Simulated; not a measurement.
# 64-atom supercell of rocksalt SrO, part 3 of 3

PAW. The steps go on from the part before.

### 4 r²SCAN on the same atoms

Contents of in.yaml:

```yaml
crystal:
  lattice:
    - [10.245493, 0.000000, 0.000000]
    - [0.000000, 10.245493, 0.000000]
    - [0.000000, 0.000000, 10.245493]
  atoms:
    - { symbol: O, position: [0.250000, 0.000000, 0.000000] }
    - { symbol: O, position: [0.250000, 0.000000, 0.500000] }
    - { symbol: O, position: [0.250000, 0.500000, 0.000000] }
    - { symbol: O, position: [0.250000, 0.500000, 0.500000] }
    - { symbol: O, position: [0.750000, 0.000000, 0.000000] }
    - { symbol: O, position: [0.750000, 0.000000, 0.500000] }
    - { symbol: O, position: [0.750000, 0.500000, 0.000000] }
    - { symbol: O, position: [0.750000, 0.500000, 0.500000] }
    - { symbol: O, position: [0.000000, 0.250000, 0.000000] }
    - { symbol: O, position: [0.000000, 0.250000, 0.500000] }
    - { symbol: O, position: [0.000000, 0.750000, 0.000000] }
    - { symbol: O, position: [0.000000, 0.750000, 0.500000] }
    - { symbol: O, position: [0.500000, 0.250000, 0.000000] }
    - { symbol: O, position: [0.500000, 0.250000, 0.500000] }
    - { symbol: O, position: [0.500000, 0.750000, 0.000000] }
    - { symbol: O, position: [0.500000, 0.750000, 0.500000] }
    - { symbol: O, position: [0.000000, 0.000000, 0.250000] }
    - { symbol: O, position: [0.000000, 0.000000, 0.750000] }
    - { symbol: O, position: [0.000000, 0.500000, 0.250000] }
    - { symbol: O, position: [0.000000, 0.500000, 0.750000] }
    - { symbol: O, position: [0.500000, 0.000000, 0.250000] }
    - { symbol: O, position: [0.500000, 0.000000, 0.750000] }
    - { symbol: O, position: [0.500000, 0.500000, 0.250000] }
    - { symbol: O, position: [0.500000, 0.500000, 0.750000] }
    - { symbol: O, position: [0.250000, 0.250000, 0.250000] }
    - { symbol: O, position: [0.250000, 0.250000, 0.750000] }
    - { symbol: O, position: [0.250000, 0.750000, 0.250000] }
    - { symbol: O, position: [0.250000, 0.750000, 0.750000] }
    - { symbol: O, position: [0.750000, 0.250000, 0.250000] }
    - { symbol: O, position: [0.750000, 0.250000, 0.750000] }
    - { symbol: O, position: [0.750000, 0.750000, 0.250000] }
    - { symbol: O, position: [0.750000, 0.750000, 0.750000] }
    - { symbol: Sr, position: [0.000000, 0.000000, 0.000000] }
    - { symbol: Sr, position: [0.000000, 0.000000, 0.500000] }
    - { symbol: Sr, position: [0.000000, 0.500000, 0.000000] }
    - { symbol: Sr, position: [0.000000, 0.500000, 0.500000] }
    - { symbol: Sr, position: [0.500000, 0.000000, 0.000000] }
    - { symbol: Sr, position: [0.500000, 0.000000, 0.500000] }
    - { symbol: Sr, position: [0.500000, 0.500000, 0.000000] }
    - { symbol: Sr, position: [0.500000, 0.500000, 0.500000] }
    - { symbol: Sr, position: [0.250000, 0.250000, 0.000000] }
    - { symbol: Sr, position: [0.250000, 0.250000, 0.500000] }
    - { symbol: Sr, position: [0.250000, 0.750000, 0.000000] }
    - { symbol: Sr, position: [0.250000, 0.750000, 0.500000] }
    - { symbol: Sr, position: [0.750000, 0.250000, 0.000000] }
    - { symbol: Sr, position: [0.750000, 0.250000, 0.500000] }
    - { symbol: Sr, position: [0.750000, 0.750000, 0.000000] }
    - { symbol: Sr, position: [0.750000, 0.750000, 0.500000] }
    - { symbol: Sr, position: [0.250000, 0.000000, 0.250000] }
    - { symbol: Sr, position: [0.250000, 0.000000, 0.750000] }
    - { symbol: Sr, position: [0.250000, 0.500000, 0.250000] }
    - { symbol: Sr, position: [0.250000, 0.500000, 0.750000] }
    - { symbol: Sr, position: [0.750000, 0.000000, 0.250000] }
    - { symbol: Sr, position: [0.750000, 0.000000, 0.750000] }
    - { symbol: Sr, position: [0.750000, 0.500000, 0.250000] }
    - { symbol: Sr, position: [0.750000, 0.500000, 0.750000] }
    - { symbol: Sr, position: [0.000000, 0.250000, 0.250000] }
    - { symbol: Sr, position: [0.000000, 0.250000, 0.750000] }
    - { symbol: Sr, position: [0.000000, 0.750000, 0.250000] }
    - { symbol: Sr, position: [0.000000, 0.750000, 0.750000] }
    - { symbol: Sr, position: [0.500000, 0.250000, 0.250000] }
    - { symbol: Sr, position: [0.500000, 0.250000, 0.750000] }
    - { symbol: Sr, position: [0.500000, 0.750000, 0.250000] }
    - { symbol: Sr, position: [0.500000, 0.750000, 0.750000] }
kpoints:
  mp_grid: { grid: [1, 1, 1] }
hamiltonian:
  xc: r2scan
scf:
  occupations: { method: fermi_dirac, width: 0.01 }
output:
  forces: true
  eigenvalues: true
  populations: true
  eigenstates: { kpoints: [[0, 0, 0]], e_range: [-6.0, 6.0], localisation: true }
```

The run is started by

```sh
$ dft run in.yaml --threads 4 --pin off --max-ram 61750MiB --runs-dir r --events-out ev --progress --plain --backend cuda --devices 0, --max-vram 37GiB
```

The program printed:

```text
Pseudopotentials: kind: paw
Functional definition: r2SCAN
  parameter k0 = 0.174
  parameter k1 = 0.065
  parameter a1 = 4.9479
  exchange = r2scan_x(k0 = k0, k1 = k1, a1 = a1)
  correlation = r2scan_c
Crystal: 64 atoms, lattice volume = 1075.471 Å³
Basis set: ecut = 500 eV, 27201 PW (Γ), exchange–correlation on 300×300×300 points (64 copies of the dense FFT grid, shifted against one another)
Bands: 320, of which v1, the nominal top of the filled ones, is band 256 counted from 1 (255 counted from 0)
Symmetry: 1536 space group operations
Space group: Fm-3m (ITA 225), of the structure as read, at distance tolerance 1.0e-4 Å
k-points: 1
Non-local potential: O, projectors of the file, l = 0: 2, l = 1: 2, l = 2: 1
Non-local potential: Sr, projectors of the file, l = 0: 3, l = 1: 2, l = 2: 2
PAW form: soft (Blöchl's): semilocal exchange-correlation on the pseudo side does not see the compensation charge
PAW frozen core: O, regenerated for the run's functional (the file was generated under x = pbe(κ = 0.804, μ = 0.2195149727645171), c = pbe(β = 0.06672455060314922))
PAW frozen core: Sr, regenerated for the run's functional (the file was generated under x = pbe(κ = 0.804, μ = 0.2195149727645171), c = pbe(β = 0.06672455060314922))
PAW one-centre angular grid: O, 302 points (default); XC on 160 Gauss nodes
PAW one-centre angular grid: Sr, 302 points (default); XC on 160 Gauss nodes
Initial density: superposition of atomic densities (neutral atoms: chi_scale 0, normalization atom), corrected by the library's trained network
Initial wavefunctions: pseudopotential atomic-orbital guess
Functional: x = r2scan, c = r2scan; τ floored in thin density (d = 2e-4 eV/Å³)
SCF iter   1: F=—  HF=-132059.799484 eV  |F-HF|=—  |Δ(HF+E_count)|=         —  Δρ=1.10e-2  dr2=1.73e0  dr2_τ=2.11e0  ethr=1.77e-3  ⟨swp⟩=8.0  Hψ=1643  notcnv=0  defer=5
preconditioner: auto → Resta (q_TF=auto, 2.411 Å⁻¹)  ε∞=3.3  [insulator: Δε(μ)=4.029 eV  Ē_g=15.772 eV  σ=0.010 eV  W_gap=1.00  n_scr=250 (ndim 8)  ℏωp=24.0 eV  f_vac=0.000  D(μ)=0.00/eV (n_scr^D=0)  ε∞_Penn≈3.3]
SCF iter   2: F=—  HF=-132062.350153 eV  |F-HF|=—  |Δ(HF+E_count)|=    2.55e0  Δρ=5.72e-3  dr2=1.27e-1  dr2_τ=7.53e-2  ethr=3.38e-4  ⟨swp⟩=2.0  Hψ=580  notcnv=0  defer=60
SCF iter   3: F=—  HF=-132062.345001 eV  |F-HF|=—  |Δ(HF+E_count)|=   5.15e-3  Δρ=2.56e-3  dr2=4.15e-2  dr2_τ=4.21e-3  ethr=2.47e-5  ⟨swp⟩=2.0  Hψ=344  notcnv=0  defer=60
SCF iter   4: F=—  HF=-132062.340656 eV  |F-HF|=—  |Δ(HF+E_count)|=   4.35e-3  Δρ=3.85e-4  dr2=1.16e-3  dr2_τ=1.56e-4  ethr=8.11e-6  ⟨swp⟩=3.0  Hψ=497  notcnv=0  defer=60
SCF iter   5: F=—  HF=-132062.348971 eV  |F-HF|=—  |Δ(HF+E_count)|=   8.32e-3  Δρ=6.88e-5  dr2=5.36e-5  dr2_τ=4.57e-6  ethr=2.26e-7  ⟨swp⟩=2.0  Hψ=360  notcnv=0  defer=60
SCF iter   6: F=—  HF=-132062.345800 eV  |F-HF|=—  |Δ(HF+E_count)|=   3.17e-3  Δρ=9.13e-6  dr2=3.74e-7  dr2_τ=2.05e-7  ethr=1.05e-8  ⟨swp⟩=2.0  Hψ=516  notcnv=0  defer=60
SCF iter   7: F=—  HF=-132062.345800 eV  |F-HF|=—  |Δ(HF+E_count)|=   2.62e-7  Δρ=3.18e-6  dr2=1.03e-7  dr2_τ=1.62e-8  ethr=1.95e-11  ⟨swp⟩=24.0  Hψ=2285  notcnv=0
SCF iter   8: F=-132062.345800 eV  HF=-132062.345800 eV  |F-HF|=5.82e-10  |Δ(HF+E_count)|=   1.74e-8  Δρ=4.79e-7  dr2=1.96e-9  dr2_τ=1.15e-10  ethr=1.95e-11  ⟨swp⟩=4.0  Hψ=859  notcnv=0
SCF 1 converged in 8 iterations: F = -132062.345800 eV  dr2 = 1.96e-9
NSCF: frozen V_eff on 1 k-points
SCF converged after 8 iterations
Free energy (F): -132062.345800 eV
Harris-Foulkes:  -132062.345800 eV  (|F-HF|=5.82e-10)
Internal energy: -132062.345800 eV  (E = F + TS)
E sigma→0 (E₀):  -132062.345800 eV
Fermi energy:    9.655981 eV
--- Per-component energies (eV) ---
  E_band       = -2134.887651
  E_kinetic    = 13617.977524
  E_local      = -27526.618210  (includes V_loc(G=0)·N_el)
  E_nonlocal   = 7970.156962
  E_hartree    = 7481.845122
  E_xc         = -7664.232706
  E_vxc        = -9185.968895  (∫ρ·V_xc dr)
  E_paw        = -92010.931364  (= ΣΔE_a)
  E_vpaw       = -2500.698479  (= ΣTr[D̂ρ^β])
  E_aug_tail   = 0.031757  (compensation charges beyond the density's cutoff)
  E_vtau       = 526.536532  (kinetic-family band-sum trace: ∫τ·v_τ [+ j·A + Jᵃ·Aᵃ] dr)
  E_ewald      = -33924.879608
  E_core_change = -5.695278  (= ΣΔE_core)
  E_smearing   = -0.000000  (= −TS)
  E_closure    = -0.000000  (closes the sum)
  Σ components = -132062.345800   (vs F -132062.345800, Δ=0.00e0)
--- Forces (eV/Å), atoms counted from 1 ---
  atom   1  O     -0.00000000     0.00000000     0.00000000
  atom   2  O     -0.00000000    -0.00000000    -0.00000000
  atom   3  O     -0.00000000     0.00000000     0.00000000
  atom   4  O     -0.00000000     0.00000000    -0.00000000
  atom   5  O     -0.00000000     0.00000000     0.00000000
  atom   6  O     -0.00000000    -0.00000000    -0.00000000
  atom   7  O     -0.00000000     0.00000000     0.00000000
  atom   8  O     -0.00000000    -0.00000000    -0.00000000
  atom   9  O     -0.00000000    -0.00000000    -0.00000000
  atom  10  O     -0.00000000    -0.00000000     0.00000000
  atom  11  O     -0.00000000    -0.00000000     0.00000000
  atom  12  O     -0.00000000    -0.00000000     0.00000000
  atom  13  O     -0.00000000    -0.00000000     0.00000000
  atom  14  O     -0.00000000     0.00000000    -0.00000000
  atom  15  O     -0.00000000    -0.00000000     0.00000000
  atom  16  O     -0.00000000    -0.00000000    -0.00000000
  atom  17  O     -0.00000000    -0.00000000    -0.00000000
  atom  18  O     -0.00000000    -0.00000000    -0.00000000
  atom  19  O     -0.00000000     0.00000000    -0.00000000
  atom  20  O     -0.00000000    -0.00000000     0.00000000
  atom  21  O     -0.00000000     0.00000000    -0.00000000
  atom  22  O     -0.00000000     0.00000000     0.00000000
  atom  23  O     -0.00000000     0.00000000    -0.00000000
  atom  24  O     -0.00000000     0.00000000     0.00000000
  atom  25  O     -0.00000000     0.00000000     0.00000000
  atom  26  O     -0.00000000     0.00000000    -0.00000000
  atom  27  O     -0.00000000    -0.00000000    -0.00000000
  atom  28  O      0.00000000    -0.00000000    -0.00000000
  atom  29  O     -0.00000000     0.00000000    -0.00000000
  atom  30  O     -0.00000000     0.00000000    -0.00000000
  atom  31  O     -0.00000000    -0.00000000     0.00000000
  atom  32  O     -0.00000000     0.00000000    -0.00000000
  atom  33  Sr    -0.00000000    -0.00000000     0.00000000
  atom  34  Sr    -0.00000000    -0.00000000     0.00000000
  atom  35  Sr    -0.00000000    -0.00000000    -0.00000000
  atom  36  Sr    -0.00000000    -0.00000000     0.00000000
  atom  37  Sr    -0.00000000     0.00000000    -0.00000000
  atom  38  Sr    -0.00000000     0.00000000    -0.00000000
  atom  39  Sr     0.00000000     0.00000000     0.00000000
  atom  40  Sr     0.00000000     0.00000000     0.00000000
  atom  41  Sr    -0.00000000     0.00000000    -0.00000000
  atom  42  Sr    -0.00000000     0.00000000     0.00000000
  atom  43  Sr    -0.00000000    -0.00000000     0.00000000
  atom  44  Sr    -0.00000000     0.00000000     0.00000000
  atom  45  Sr    -0.00000000     0.00000000     0.00000000
  atom  46  Sr    -0.00000000     0.00000000     0.00000000
  atom  47  Sr    -0.00000000     0.00000000    -0.00000000
  atom  48  Sr    -0.00000000     0.00000000     0.00000000
  atom  49  Sr    -0.00000000    -0.00000000     0.00000000
  atom  50  Sr    -0.00000000    -0.00000000     0.00000000
  atom  51  Sr    -0.00000000     0.00000000    -0.00000000
  atom  52  Sr    -0.00000000     0.00000000     0.00000000
  atom  53  Sr    -0.00000000     0.00000000     0.00000000
  atom  54  Sr    -0.00000000     0.00000000    -0.00000000
  atom  55  Sr    -0.00000000     0.00000000     0.00000000
  atom  56  Sr    -0.00000000     0.00000000    -0.00000000
  atom  57  Sr    -0.00000000    -0.00000000     0.00000000
  atom  58  Sr    -0.00000000    -0.00000000     0.00000000
  atom  59  Sr    -0.00000000     0.00000000     0.00000000
  atom  60  Sr    -0.00000000     0.00000000    -0.00000000
  atom  61  Sr    -0.00000000     0.00000000     0.00000000
  atom  62  Sr    -0.00000000     0.00000000     0.00000000
  atom  63  Sr    -0.00000000     0.00000000     0.00000000
  atom  64  Sr    -0.00000000     0.00000000     0.00000000
  max |Σ_I F_I| component: 5.82e-24 eV/Å
--- Band table (eV) ---
  k-point 0: bands = ["-25.5754", "-25.4795", "-25.4795", "-25.4795", "-25.4795", "-25.4795", "-25.4795", "-25.4295", "-25.4295", "-25.4295", "-25.4295", "-25.4295", "-25.4295", "-25.4295", "-25.4295", "-25.4295", "-25.4295", "-25.4295", "-25.4295", "-25.4273", "-25.4273", "-25.4273", "-25.4273", "-25.3853", "-25.3853", "-25.3853", "-25.3832", "-25.3832", "-25.3832", "-25.3832", "-25.3832", "-25.3832", "-9.5959", "-9.5959", "-9.5959", "-9.5959", "-9.2419", "-9.2419", "-9.2419", "-9.2419", "-9.2419", "-9.2419", "-9.2419", "-9.2419", "-9.2419", "-9.2419", "-9.2419", "-9.2419", "-8.8372", "-8.8372", "-8.8372", "-8.8372", "-8.8372", "-8.8372", "-8.7952", "-8.7952", "-8.7952", "-8.7952", "-8.7952", "-8.7952", "-8.2203", "-8.2181", "-8.2181", "-8.2181", "-7.5686", "-7.5686", "-7.5686", "-7.2738", "-7.2738", "-7.2738", "-7.2738", "-7.2738", "-7.2738", "-7.2738", "-7.2738", "-7.2738", "-7.2738", "-7.2738", "-7.2738", "-7.0289", "-7.0289", "-7.0289", "-7.0289", "-7.0289", "-7.0289", "-7.0289", "-7.0289", "-7.0289", "-7.0289", "-7.0289", "-7.0289", "-6.9607", "-6.9607", "-6.9607", "-6.9607", "-6.9607", "-6.9607", "-6.7738", "-6.7738", "-6.7738", "-6.7738", "-6.7738", "-6.7738", "-6.7738", "-6.7738", "-6.7738", "-6.7738", "-6.7738", "-6.7738", "-6.6655", "-6.6655", "-6.6655", "-6.6655", "-6.6655", "-6.6655", "-6.6655", "-6.6655", "-6.6655", "-6.6655", "-6.6655", "-6.6655", "-6.6618", "-6.6618", "-6.6618", "-6.6618", "-6.6618", "-6.6618", "-6.6618", "-6.6618", "-6.5829", "-6.5829", "-6.5829", "-6.2057", "-6.2057", "-6.2057", "-6.2057", "-6.2057", "-6.2057", "-6.1264", "-6.1264", "-6.1264", "-6.1264", "-6.1264", "-6.1264", "-5.8321", "-5.8321", "-5.8321", "-5.8321", "-5.8321", "-5.8321", "-5.8321", "-5.8321", "-5.8321", "-5.8321", "-5.8321", "-5.8321", "-5.5684", "-5.5684", "-5.5684", "-5.5684", "5.6592", "5.6592", "5.6592", "5.6592", "6.1309", "6.1309", "6.1309", "6.1309", "6.1309", "6.1309", "6.1309", "6.1309", "6.1309", "6.1309", "6.1309", "6.1309", "6.4700", "6.4700", "6.4700", "6.4700", "6.4700", "6.4700", "6.6622", "6.6622", "6.6622", "6.6622", "6.6622", "6.6622", "6.6622", "6.6622", "6.6759", "6.6759", "6.6759", "6.6759", "6.6759", "6.6759", "6.7686", "6.7686", "6.7686", "6.7686", "6.7686", "6.7686", "6.7686", "6.7686", "6.7686", "6.7686", "6.7686", "6.7686", "7.3915", "7.3915", "7.3915", "7.3915", "7.3915", "7.3915", "7.3915", "7.3915", "7.3915", "7.3915", "7.3915", "7.3915", "7.3953", "7.3953", "7.3953", "7.3953", "7.3953", "7.3953", "7.3953", "7.3953", "7.3953", "7.3953", "7.3953", "7.3953", "7.4075", "7.4075", "7.4075", "7.6619", "7.6619", "7.6619", "7.6619", "7.6619", "7.6619", "7.6619", "7.6619", "7.6619", "7.6619", "7.6619", "7.6619", "7.7260", "7.7260", "7.7260", "7.7260", "7.7260", "7.7260", "7.7943", "7.7943", "7.7943", "11.5176", "11.5176", "11.5176", "12.4951", "12.6706", "12.6706", "12.6706", "12.6706", "12.6706", "12.6706", "14.3558", "14.3558", "14.3558", "14.3558", "14.3558", "14.3558", "14.3558", "14.3558", "14.3558", "14.3558", "14.3558", "14.3558", "14.5120", "14.5120", "14.5120", "14.5120", "14.5120", "14.5120", "14.5120", "14.5120", "14.5120", "14.5120", "14.5120", "14.5120", "14.5222", "14.5222", "14.5222", "14.5222", "14.5222", "14.5222", "14.5932", "14.5932", "14.5932", "14.9572", "14.9572", "14.9572", "14.9572", "15.3847", "15.3847", "15.3847", "15.3847", "15.3847", "15.3847", "15.3847", "15.3847", "15.3847", "15.3847", "15.3847", "15.3847", "16.4075", "16.4075", "16.4075", "16.6947", "16.6947"]
--- Löwdin populations: 64 sites ---
  site symbol       q [e]
     0      O      7.3916
     1      O      7.3916
     2      O      7.3916
     3      O      7.3916
     4      O      7.3916
     5      O      7.3916
     6      O      7.3916
     7      O      7.3916
     8      O      7.3916
     9      O      7.3916
    10      O      7.3916
    11      O      7.3916
    12      O      7.3916
    13      O      7.3916
    14      O      7.3916
    15      O      7.3916
    16      O      7.3916
    17      O      7.3916
    18      O      7.3916
    19      O      7.3916
    20      O      7.3916
    21      O      7.3916
    22      O      7.3916
    23      O      7.3916
    24      O      7.3916
    25      O      7.3916
    26      O      7.3916
    27      O      7.3916
    28      O      7.3916
    29      O      7.3916
    30      O      7.3916
    31      O      7.3916
    32     Sr      8.3195
    33     Sr      8.3195
    34     Sr      8.3195
    35     Sr      8.3195
    36     Sr      8.3195
    37     Sr      8.3195
    38     Sr      8.3195
    39     Sr      8.3195
    40     Sr      8.3195
    41     Sr      8.3195
    42     Sr      8.3195
    43     Sr      8.3195
    44     Sr      8.3195
    45     Sr      8.3195
    46     Sr      8.3195
    47     Sr      8.3195
    48     Sr      8.3195
    49     Sr      8.3195
    50     Sr      8.3195
    51     Sr      8.3195
    52     Sr      8.3195
    53     Sr      8.3195
    54     Sr      8.3195
    55     Sr      8.3195
    56     Sr      8.3195
    57     Sr      8.3195
    58     Sr      8.3195
    59     Sr      8.3195
    60     Sr      8.3195
    61     Sr      8.3195
    62     Sr      8.3195
    63     Sr      8.3195
  spilling = 0.018054 (of n_electrons = 512.000000)
```

It took 10 s on 1 × NVIDIA H100 80GB HBM3 with 4 threads of AMD EPYC 7R13, shared host; peak host memory 2.4 GiB.

Top filled level 7.794 eV, lowest empty level 11.518 eV: 3.72 eV apart at the Γ point alone.

The states next to the gap (eigenstates.tsv), from the top filled level:

| level (eV) | spin | filling | atoms sharing it | main element | its share | largest atom |
| --- | --- | --- | --- | --- | --- | --- |
| -0.07 | both | 2.00 | 31.8 | O | 0.93 | – |
| -0.07 | both | 2.00 | 34.1 | O | 0.93 | – |
| 0.00 | both | 2.00 | 35.0 | O | 0.96 | – |
| 0.00 | both | 2.00 | 35.0 | O | 0.96 | – |
| 0.00 | both | 2.00 | 35.0 | O | 0.96 | – |
| 3.72 | both | 0.00 | 58.6 | Sr | 0.65 | – |
| 3.72 | both | 0.00 | 58.6 | Sr | 0.65 | – |
| 3.72 | both | 0.00 | 58.6 | Sr | 0.65 | – |

The forces are under 0.005 eV/Å at this level too; no stress was asked, so this says nothing of the cell.

### 5 Outcome

What follows sums up all 3 parts. Changes of volume or cell count from the first structure of part 1.

| level | time | k points | top filled to lowest empty (eV) | energy (eV/atom) | pressure (GPa) |
| --- | --- | --- | --- | --- | --- |
| PBEsol, relaxation | 16 s (GPU) | (¼, ¼, ¼) | 3.90 | -2028.0581 | -0.03 |
| HSE06 | 48 s (GPU) | Γ | 4.75 | -2058.4372 | - |
| r²SCAN | 10 s (GPU) | Γ | 3.72 | -2063.4742 | - |

| quantity | value |
| --- | --- |
| relaxation | 2 recorded steps, 0.00 eV gained |
| largest shift | 0.00 Å |
| relaxed cell | a = 10.245 Å, b = 10.245 Å, c = 10.245 Å, α = 90.00°, β = 90.00°, γ = 90.00° |

**In words.** The atoms kept their fractional positions, and energy and volume hardly changed. At the same k points, r²SCAN gives a spacing 1.02 eV smaller than the 4.75 eV of HSE06. The relaxation ran on other k points, so part of any difference from the later rows can come from the mesh. The HSE06 single point took about 4.6 times as long as the r²SCAN one on the same kind of device. With one k point the spacing samples only the states that fold onto it, so it can exceed the gap over the zone.
